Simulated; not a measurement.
# Li3H4: one candidate of a structure search, part 3 of 3

The task: take a trial cell of Li3H4 to zero force and stress.

DFT PBE, scalar-relativistic, plane waves, PAW.

## (4) Final relaxation

The end of the coarse run is the new start.

The input, input.yaml:

```yaml
crystal:
  lattice:
    - [3.7169903, -3.7169903, 0.0]
    - [3.7169903, 3.7169903, 0.0]
    - [0.0, 0.0, 25.98449152]
  atoms:
    - { symbol: Li, position: [0.25, 0.75, 0.314254295] }
    - { symbol: Li, position: [0.25, 0.25, 0.3002549552] }
    - { symbol: Li, position: [0.75, 0.75, 0.3002549552] }
    - { symbol: H, position: [0.0152556731, -0.0152556731, 0.3048375447] }
    - { symbol: H, position: [0.4847443269, 0.5152556731, 0.3048375447] }
    - { symbol: H, position: [0.0152556731, 0.5152556731, 0.3048375447] }
    - { symbol: H, position: [0.4847443269, -0.0152556731, 0.3048375447] }
  periodic: [true, true, false]
basis:
  ecutwfc: 420
kpoints:
  mp_grid: { grid: [8, 8, 1] }
hamiltonian:
  xc: pbe
scf:
  occupations: { method: gaussian, width: 0.1 }
output:
  forces: true
  stress: true
  eigenvalues: true
  write_density: true
  write_potential: true
  elf: true
  volumetric_format: npy
relax:
  adjacent_minimum: "off"
  f_tol: 0.01
  max_steps: 80
  cell: { stress_2d_tol: 0.02 }
```

On the command line:

```console
dft run input.yaml --threads 1 --pin off --max-ram 2048MiB --backend cpu --events-out ev --progress --plain --runs-dir out
```

Output:

```text
Warning: RAYON_NUM_THREADS=1 ignored (pool sized by the plan → 1); use --threads N
Engine: dft, aarch64-unknown-linux-gnu
Pseudopotentials: kind: paw
Pseudopotential: Li, paw, valence charge 3, recommended cutoff 420 eV (normal), Li.paw
Pseudopotential: H, paw, valence charge 1, recommended cutoff 420 eV (normal), H.paw
Functional definition: PBE
  parameter kappa = 0.804
  parameter beta = 0.06672455060314922
  exchange = pbe_x(kappa = kappa, mu = beta*pi^2/3)
  correlation = pbe_c(beta = beta)
Crystal: 7 atoms, lattice volume = 718.004 Å³
Basis set: ecut = 420 eV, 14071 PW (Γ), exchange–correlation on 72×72×360 points (8 copies of the dense FFT grid, shifted against one another)
Bands: 14, of which v1, the nominal top of the filled ones, is band 7 counted from 1 (6 counted from 0)
Symmetry: 8 space group operations
Space group: P4mm (ITA 99), of the structure as read, at distance tolerance 9.0e-5 Å
k-points: 15 of 64
Non-local potential: Li, projectors of the file, l = 0: 3, l = 1: 2, l = 2: 1
Non-local potential: H, projectors of the file, l = 0: 2, l = 1: 1
PAW form: soft (Blöchl's): semilocal exchange-correlation on the pseudo side does not see the compensation charge
PAW one-centre angular grid: Li, 110 points (default); XC on 64 Gauss nodes
PAW one-centre angular grid: H, 110 points (default); XC on 64 Gauss nodes
Initial density: superposition of atomic densities (neutral atoms: chi_scale 0, normalization atom), corrected by the library's trained network
Initial wavefunctions: pseudopotential atomic-orbital guess
Functional: x = pbe(κ = 0.804, μ = 0.2195149727645171), c = pbe(β = 0.06672455060314922)
SCF iter   1: F=—  HF=-676.875863 eV  |F-HF|=—  |Δ(HF+E_count)|=         —  Δρ=8.73e-4  dr2=5.53e-3  ethr=1.77e-3  ⟨swp⟩=8.6  Hψ=1605  notcnv=0
preconditioner: auto → LDOS  [metal: Δε(μ)=0.054 eV  Ē_g=6.981 eV  σ=0.100 eV  W_gap=0.28  n_scr=30 (ndim 8)  ℏωp=3.7 eV  f_vac=0.833  D(μ)=2.26/eV (n_scr^D=6)  β→1.0]
SCF iter   2: F=—  HF=-676.887761 eV  |F-HF|=—  |Δ(HF+E_count)|=   1.19e-2  Δρ=4.21e-4  dr2=7.51e-4  ethr=4.25e-5  ⟨swp⟩=2.9  Hψ=476  notcnv=0  defer=39
SCF iter   3: F=—  HF=-676.888485 eV  |F-HF|=—  |Δ(HF+E_count)|=   7.24e-4  Δρ=1.77e-4  dr2=1.27e-4  ethr=5.78e-6  ⟨swp⟩=2.1  Hψ=286  notcnv=0  defer=39
SCF iter   4: F=—  HF=-676.888671 eV  |F-HF|=—  |Δ(HF+E_count)|=   1.86e-4  Δρ=3.24e-5  dr2=6.33e-6  ethr=9.81e-7  ⟨swp⟩=2.0  Hψ=266  notcnv=0  defer=39
SCF iter   5: F=—  HF=-676.888702 eV  |F-HF|=—  |Δ(HF+E_count)|=   3.15e-5  Δρ=6.06e-6  dr2=2.80e-7  ethr=4.87e-8  ⟨swp⟩=2.0  Hψ=263  notcnv=0  defer=39
iter 6 did not close the SCF: its close was put off until two iterations running show no level that it waits for move by more than its bar (scf_convergence_deferred on its scf_iter line)
SCF iter   6: F=-676.888705 eV  HF=-676.888704 eV  |F-HF|=1.65e-7  |Δ(HF+E_count)|=   2.02e-6  Δρ=8.61e-7  dr2=5.55e-9  ethr=7.69e-10  ⟨swp⟩=19.6  Hψ=1862  notcnv=0
iter 7 did not close the SCF: its close was put off until two iterations running show no level that it waits for move by more than its bar (scf_convergence_deferred on its scf_iter line)
SCF iter   7: F=-676.888705 eV  HF=-676.888705 eV  |F-HF|=1.04e-8  |Δ(HF+E_count)|=   1.56e-7  Δρ=1.11e-7  dr2=7.30e-11  ethr=4.27e-11  ⟨swp⟩=9.4  Hψ=1267  notcnv=0
SCF iter   8: F=-676.888705 eV  HF=-676.888705 eV  |F-HF|=7.03e-10  |Δ(HF+E_count)|=   9.77e-9  Δρ=1.92e-8  dr2=2.15e-12  ethr=1.00e-12  ⟨swp⟩=7.1  Hψ=1054  notcnv=0
SCF 1 converged in 8 iterations: F = -676.888705 eV  dr2 = 2.15e-12
relax step   1: F+E_penalty+E_count = -676.88870458 eV  Δ(F+E_penalty+E_count) = +0.000e0 eV  max|allowed force component| = 3.477e-2 eV/Å  Δτ_max = 0.0000 Å  P = -0.012 N/m  Ω = 718.004 Å³  fix = [c, alpha, beta]  reactions: c +0.000 N/m  (8 SCF iters, accepted)
Crystal: 7 atoms, lattice volume = 719.023 Å³
Basis set: ecut = 420 eV, 14087 PW (Γ), exchange–correlation on 72×72×360 points (8 copies of the dense FFT grid, shifted against one another)
Initial density: handed on by an earlier stage of this run
Initial wavefunctions: those handed on with the density
iter 1 solved again at ethr=8.33e-6 eV; its pass at ethr=3.10e-3 eV (dr2=1.08e-3 eV) is discarded
SCF iter   1: F=—  HF=-676.889834 eV  |F-HF|=—  |Δ(HF+E_count)|=         —  Δρ=3.15e-4  dr2=1.04e-3  ethr=8.33e-6  ⟨swp⟩=1.0  Hψ=1231  notcnv=0
preconditioner: auto → LDOS  [metal: Δε(μ)=0.050 eV  Ē_g=7.052 eV  σ=0.100 eV  W_gap=0.27  n_scr=38 (ndim 8)  ℏωp=3.7 eV  f_vac=0.823  D(μ)=2.30/eV (n_scr^D=6)  β→1.0]
SCF iter   2: F=—  HF=-676.889251 eV  |F-HF|=—  |Δ(HF+E_count)|=   5.84e-4  Δρ=1.00e-4  dr2=5.23e-5  ethr=8.02e-6  ⟨swp⟩=2.1  Hψ=367  notcnv=0
SCF iter   3: F=—  HF=-676.889501 eV  |F-HF|=—  |Δ(HF+E_count)|=   2.50e-4  Δρ=2.93e-5  dr2=6.15e-6  ethr=4.02e-7  ⟨swp⟩=2.0  Hψ=284  notcnv=0
SCF iter   4: F=—  HF=-676.889526 eV  |F-HF|=—  |Δ(HF+E_count)|=   2.52e-5  Δρ=4.59e-6  dr2=1.44e-7  ethr=4.73e-8  ⟨swp⟩=2.0  Hψ=263  notcnv=0
iter 5 did not close the SCF: its close was put off until two iterations running show no level that it waits for move by more than its bar (scf_convergence_deferred on its scf_iter line)
SCF iter   5: F=-676.889527 eV  HF=-676.889527 eV  |F-HF|=5.22e-8  |Δ(HF+E_count)|=   1.14e-6  Δρ=4.68e-7  dr2=1.29e-9  ethr=5.81e-10  ⟨swp⟩=15.9  Hψ=1630  notcnv=0
iter 6 did not close the SCF: its close was put off until two iterations running show no level that it waits for move by more than its bar (scf_convergence_deferred on its scf_iter line)
SCF iter   6: F=-676.889527 eV  HF=-676.889527 eV  |F-HF|=3.95e-9  |Δ(HF+E_count)|=   4.85e-8  Δρ=7.53e-8  dr2=4.10e-11  ethr=9.89e-12  ⟨swp⟩=6.9  Hψ=1121  notcnv=0
SCF iter   7: F=-676.889527 eV  HF=-676.889527 eV  |F-HF|=1.65e-10  |Δ(HF+E_count)|=   3.79e-9  Δρ=1.68e-8  dr2=1.19e-12  ethr=1.00e-12  ⟨swp⟩=5.1  Hψ=898  notcnv=0
SCF 2 converged in 7 iterations: F = -676.889527 eV  dr2 = 1.19e-12
relax step   2: F+E_penalty+E_count = -676.88952723 eV  Δ(F+E_penalty+E_count) = -8.226e-4 eV  max|allowed force component| = 9.173e-3 eV/Å  Δτ_max = 0.0116 Å  P = +0.015 N/m  Ω = 719.023 Å³  energy of the carried Pulay correction = -6.484e-5 eV  fix = [c, alpha, beta]  reactions: c +0.000 N/m  (7 SCF iters, accepted)
Initial wavefunctions: pseudopotential atomic-orbital guess (no wavefunctions were taken with the density)
iter 1 solved again at ethr=6.98e-8 eV; its pass at ethr=3.10e-3 eV (dr2=9.08e-6 eV) is discarded
SCF iter   1: F=—  HF=-676.889203 eV  |F-HF|=—  |Δ(HF+E_count)|=         —  Δρ=1.11e-5  dr2=2.06e-8  ethr=6.98e-8  ⟨swp⟩=4.1  Hψ=2136  notcnv=0
preconditioner: auto → LDOS  [metal: Δε(μ)=0.051 eV  Ē_g=7.001 eV  σ=0.100 eV  W_gap=0.27  n_scr=38 (ndim 8)  ℏωp=3.7 eV  f_vac=0.822  D(μ)=2.29/eV (n_scr^D=6)  β→1.0]
SCF iter   2: F=—  HF=-676.889598 eV  |F-HF|=—  |Δ(HF+E_count)|=   3.95e-4  Δρ=3.88e-7  dr2=1.26e-9  ethr=1.59e-10  ⟨swp⟩=3.0  Hψ=393  notcnv=0  defer=1
SCF iter   3: F=—  HF=-676.889598 eV  |F-HF|=—  |Δ(HF+E_count)|=   7.87e-8  Δρ=1.23e-7  dr2=8.26e-11  ethr=9.70e-12  ⟨swp⟩=2.9  Hψ=307  notcnv=0  defer=1
SCF iter   4: F=—  HF=-676.889598 eV  |F-HF|=—  |Δ(HF+E_count)|=   8.39e-8  Δρ=5.27e-8  dr2=1.22e-11  ethr=1.00e-12  ⟨swp⟩=14.9  Hψ=1476  notcnv=0
SCF iter   5: F=-676.889598 eV  HF=-676.889598 eV  |F-HF|=3.26e-10  |Δ(HF+E_count)|=   2.03e-9  Δρ=2.04e-8  dr2=1.76e-12  ethr=1.00e-12  ⟨swp⟩=7.0  Hψ=906  notcnv=0
SCF 3 converged in 5 iterations: F = -676.889598 eV  dr2 = 1.76e-12
relax step   3: F+E_penalty+E_count = -676.88959809 eV  Δ(F+E_penalty+E_count) = -7.086e-5 eV  max|allowed force component| = 9.173e-3 eV/Å  Δτ_max = 0.0000 Å  P = +0.015 N/m  Ω = 719.023 Å³  fix = [c, alpha, beta]  reactions: c +0.000 N/m  stress off target by 1.53e-2 N/m on what of the cell is left free  SCF on the basis re-selected at this cell (its energy is not comparable with the rows above)  (5 SCF iters)
basis re-selected at this cell: Δ(F+E_penalty+E_count) = -7.086e-5 eV, ΔP = +0.000 N/m vs the last step (what re-selecting the basis moved, of the pressure what is left beyond the Pulay correction that the steps carried, after the strain that the cell walked since its last selection, with what the two solves' SCF thresholds leave and, on support functions, any second-order correction that the steps lacked; it is no measure of the basis error at this ecutwfc). This SCF's stress stands 1.53e-2 N/m from its target on what of the cell is left free (relax.cell.stress_2d_tol is 2.00e-2 N/m) and its largest allowed force component is 9.17e-3 eV/Å (relax.f_tol is 1.00e-2 eV/Å): within both
SCF converged after 5 iterations
Free energy (F): -676.889598 eV
Harris-Foulkes:  -676.889598 eV  (|F-HF|=3.26e-10)
Internal energy: -676.878132 eV  (E = F + TS)
E sigma→0 (E₀):  -676.883865 eV
Entropy (-TS):   -0.011466 eV (-1.638 meV/atom)
Fermi energy:    -4.483752 eV
--- Per-component energies (eV) ---
  E_band       = -338.589938
  E_kinetic    = 118.182403
  E_local      = -3769.114888  (includes V_loc(G=0)·N_el)
  E_nonlocal   = -93.786609
  E_hartree    = 1766.182925
  E_xc         = -66.640706
  E_vxc        = -85.778428  (∫ρ·V_xc dr)
  E_paw        = -65.022563  (= ΣΔE_a)
  E_vpaw       = -40.453783  (= ΣTr[D̂ρ^β])
  E_aug_tail   = -0.004470  (compensation charges beyond the density's cutoff)
  E_ewald      = 1433.325775
  E_smearing   = -0.011466  (= −TS)
  E_closure    = -0.000000  (closes the sum)
  Σ components = -676.889598   (vs F -676.889598, Δ=0.00e0)
--- Forces (eV/Å), atoms counted from 1 ---
  atom   1  Li     0.00000000     0.00000000    -0.00917266
  atom   2  Li     0.00000000    -0.00000000    -0.00316940
  atom   3  Li     0.00000000     0.00000000    -0.00316940
  atom   4  H      0.00000000    -0.00519660     0.00387779
  atom   5  H     -0.00000000     0.00519660     0.00387779
  atom   6  H      0.00519660    -0.00000000     0.00387779
  atom   7  H     -0.00519660     0.00000000     0.00387779
  max |Σ_I F_I| component: 3.07e-7 eV/Å
--- 2D stress c σ (N/m, compression-positive) ---
        0.015281       0.000000       0.000000
        0.000000       0.015281       0.000000
        0.000000       0.000000       0.000000
  P = ½ c Tr σ = 0.0153 N/m
--- Band table (eV; the first three rows and the last of 15) ---
  k-point 0: bands = ["-49.0533", "-49.0506", "-48.4361", "-7.8917", "-6.3461", "-6.3461", "-3.3127", "-1.8359 (-1.8359°)", "-0.2431 (-0.2472°)", "0.2585", "0.4740", "1.1296", "1.4947", "1.5515"]
  k-point 1: bands = ["-49.0531", "-49.0507", "-48.4362", "-7.8487", "-6.4223", "-6.2873", "-3.4850", "-1.7550 (-1.7550°)", "-0.1628 (-0.1668°)", "0.3427", "0.5566", "1.2110", "1.5553", "1.6118"]
  k-point 2: bands = ["-49.0528", "-49.0509", "-48.4363", "-7.7242", "-6.6246", "-6.1210", "-3.8958", "-1.5153 (-1.5153°)", "0.0744 (0.0710°)", "0.5915", "0.8000", "1.1643", "1.4949", "1.7150"]
  k-point 14: bands = ["-49.0516", "-49.0516", "-48.4370", "-7.0304", "-6.3147", "-6.3147", "-5.8461", "0.4154", "0.6684", "0.6684", "1.8387 (1.8386°)", "2.2423", "2.2503", "2.2503"]
  ° read free of the cell's end (the report's vacuum.weakly_bound_levels)
--- Relaxed structure (2 steps of the walk, 2 accepted, 1 SCFs on fresh bases) ---
  F+E_penalty+E_count = -676.88959809 eV   max|allowed force component| = 9.173e-3 eV/Å   (the final SCF, on the basis selected at the relaxed cell)
  cell:  # Å, volume = 719.0229 Å³
    - [3.7196256958097504, -3.7196256958097504, 0.0]
    - [3.7196256958097504, 3.7196256958097504, 0.0]
    - [0.0, 0.0, 25.98449152]
  atoms:
    - { symbol: Li, position: [0.24999999999999994, 0.75, 0.3143137531229387] }
    - { symbol: Li, position: [0.24999999999999997, 0.24999999999999997, 0.30044082939525274] }
    - { symbol: Li, position: [0.7499999999999999, 0.7499999999999999, 0.30044082939525274] }
    - { symbol: H, position: [0.016774385113960556, -0.016774385113960556, 0.3047297430716389] }
    - { symbol: H, position: [0.48322561488603943, 0.5167743851139605, 0.3047297430716389] }
    - { symbol: H, position: [0.016774385113960538, 0.5167743851139605, 0.3047297430716389] }
    - { symbol: H, position: [0.48322561488603943, -0.016774385113960538, 0.3047297430716389] }
```

Run time: 61 s. Hardware: 1 thread of Arm Neoverse V1, shared host; peak memory 0.58 GiB.

The steps of the relaxation:

```tsv
step	energy from step 1 (eV/cell)	largest force component (eV/Å)	area (Å²)
1	0.0000	0.0348	27.632
2	-0.0008	0.0092	27.671
3	-0.0009	0.0092	27.671
```

Step 1 is the start. The plane-wave basis is chosen anew at step 3, where the geometry repeats and the energy can jump.

```tsv
	before	after
a (Å)	5.257	5.260
b (Å)	5.257	5.260
γ (°)	90.0	90.0
area (Å²/atom)	3.95	3.95
thickness between outermost nuclei (Å)	0.36	0.36
shortest distance (Å)	1.762	1.753
layer group	p4mm (No. 55)	p4mm (No. 55)
```

Density in a lattice plane of the grid's cell (edges 5.26 and 5.26 Å, at 0.300 of the third edge), which holds Li and H.

Ten even steps from ' ' (0.01 e/Å³) to '@' (8.49 e/Å³):
```
....                  ....                      
                                                
                                                
          ......                ..==++==..      
          ::--::                ..##@@##::      
          ......                ..==**==..      
                                    ..          
                                                
....                  ....                      
....                  ....                      
                                                
                                                
            ..                                  
        ..==**==..                              
        ::##@@##..                              
        ..==++==..                              
                                                
                                                
                                                
....                  ....                      
```
Columns run along the first of these edges and rows up along the second, over one cell in 24 and 20 even steps from the bottom left corner. Atoms in the plane (fractional): Li at (0.25, 0.25), Li at (0.75, 0.75), H at (0.02, 0.98), H at (0.48, 0.52), H at (0.02, 0.52), H at (0.48, 0.98).

ELF in the same plane.

Values, 12 rows by 12 columns:
```
1.00 0.99 0.65 0.15 0.66 0.99 1.00 0.98 0.27 0.04 0.32 0.97
0.87 0.65 0.07 0.21 0.05 0.64 0.87 0.43 0.13 0.67 0.17 0.45
0.40 0.15 0.21 0.86 0.14 0.14 0.38 0.10 0.67 1.00 0.61 0.10
0.90 0.66 0.05 0.14 0.06 0.66 0.90 0.40 0.09 0.74 0.14 0.44
1.00 0.99 0.64 0.14 0.66 0.99 1.00 0.99 0.25 0.04 0.31 0.98
1.00 1.00 0.87 0.38 0.90 1.00 1.00 1.00 0.76 0.13 0.72 1.00
1.00 0.98 0.43 0.10 0.40 0.99 1.00 0.99 0.62 0.10 0.60 0.99
0.77 0.27 0.13 0.67 0.09 0.25 0.76 0.62 0.18 0.03 0.19 0.62
0.15 0.04 0.67 1.00 0.74 0.04 0.13 0.10 0.03 0.01 0.04 0.11
0.72 0.32 0.17 0.61 0.14 0.31 0.72 0.60 0.19 0.04 0.20 0.60
1.00 0.97 0.45 0.10 0.44 0.98 1.00 0.99 0.62 0.11 0.60 0.99
1.00 1.00 0.87 0.40 0.90 1.00 1.00 1.00 0.77 0.15 0.72 1.00
```
Columns run along the first of these edges and rows up along the second, over one cell in 12 and 12 even steps from the bottom left corner. Atoms in the plane (fractional): Li at (0.25, 0.25), Li at (0.75, 0.75), H at (0.02, 0.98), H at (0.48, 0.52), H at (0.02, 0.52), H at (0.48, 0.98).

Both are smooth fields of the valence electrons: close to the nuclei they are not physical.

Outside the cores ELF peaks at 1.00 at H.

## (5) Changing settings: dispersion d4

The input, input.yaml:

```yaml
crystal:
  lattice:
    - [3.7196256958, -3.7196256958, 0.0]
    - [3.7196256958, 3.7196256958, 0.0]
    - [0.0, 0.0, 25.98449152]
  atoms:
    - { symbol: Li, position: [0.25, 0.75, 0.3143137531] }
    - { symbol: Li, position: [0.25, 0.25, 0.3004408294] }
    - { symbol: Li, position: [0.75, 0.75, 0.3004408294] }
    - { symbol: H, position: [0.0167743851, -0.0167743851, 0.3047297431] }
    - { symbol: H, position: [0.4832256149, 0.5167743851, 0.3047297431] }
    - { symbol: H, position: [0.0167743851, 0.5167743851, 0.3047297431] }
    - { symbol: H, position: [0.4832256149, -0.0167743851, 0.3047297431] }
  periodic: [true, true, false]
basis:
  ecutwfc: 420
kpoints:
  mp_grid: { grid: [8, 8, 1] }
hamiltonian:
  xc: pbe
  dispersion: d4
scf:
  occupations: { method: gaussian, width: 0.1 }
output:
  forces: true
  eigenvalues: true
  stress: true
```

On the command line:

```console
dft run input.yaml --threads 1 --pin off --max-ram 2048MiB --backend cpu --events-out ev --progress --plain --runs-dir out
```

Output, shortened:

```text
Warning: RAYON_NUM_THREADS=1 ignored (pool sized by the plan → 1); use --threads N
[...]
[... 4 set-up lines as earlier in the session ...]
[...]
Crystal: 7 atoms, lattice volume = 719.023 Å³
[...]
--- 2D stress c σ (N/m, compression-positive) ---
       -0.071983       0.000000       0.000000
        0.000000      -0.071983       0.000000
        0.000000       0.000000       0.000000
  P = ½ c Tr σ = -0.0720 N/m
--- Band table (eV; the first three rows and the last of 15) ---
  k-point 0: bands = ["-49.0533", "-49.0507", "-48.4361", "-7.8917", "-6.3461", "-6.3461", "-3.3127", "-1.8359 (-1.8359°)", "-0.2425 (-0.2466°)", "0.2577", "0.4703", "1.1274", "1.4938", "1.5515"]
[...]
  ° read free of the cell's end (the report's vacuum.weakly_bound_levels)
```

It took 13 s on 1 thread of Arm Neoverse V1, shared host; peak memory 0.53 GiB.

```tsv
run	ending	energy change	gap (eV)	force (eV/Å)	cycles	time
step 4	converged	0	0.00	0.01	-	61 s
variant	converged	-25.8 meV/atom (offset of the dispersion model)	0.00	0.01	6	13 s
```

Changing the dispersion term moves the energy by -25.8 meV/atom. The dispersion term adds attraction between atoms.

## (6) Outcome

What follows sums up all 3 parts. Changes of volume or cell count from the first structure of part 1.

| quantity | value |
| --- | --- |
| symmetry at the end (tolerance 0.05 Å) | layer group p4mm (No. 55) |
| relaxed cell | a = 5.260 Å, b = 5.260 Å, γ = 90.0° |
| area | 3.95 Å²/atom |
| thickness between outermost nuclei | 0.36 Å |
| energy over the elements (uncorrected; H, N, O, F and Cl as molecules) | +0.09 eV/atom |
| gap on the mesh | none (metal) |

What this shows: The layer group p4mm (No. 55) is kept, and the area per atom grows by 82.4 % from the first guess. With a positive formation energy it can't be a ground state. No finished test with a distortion of lower symmetry is shown, so the end may be a saddle point. 
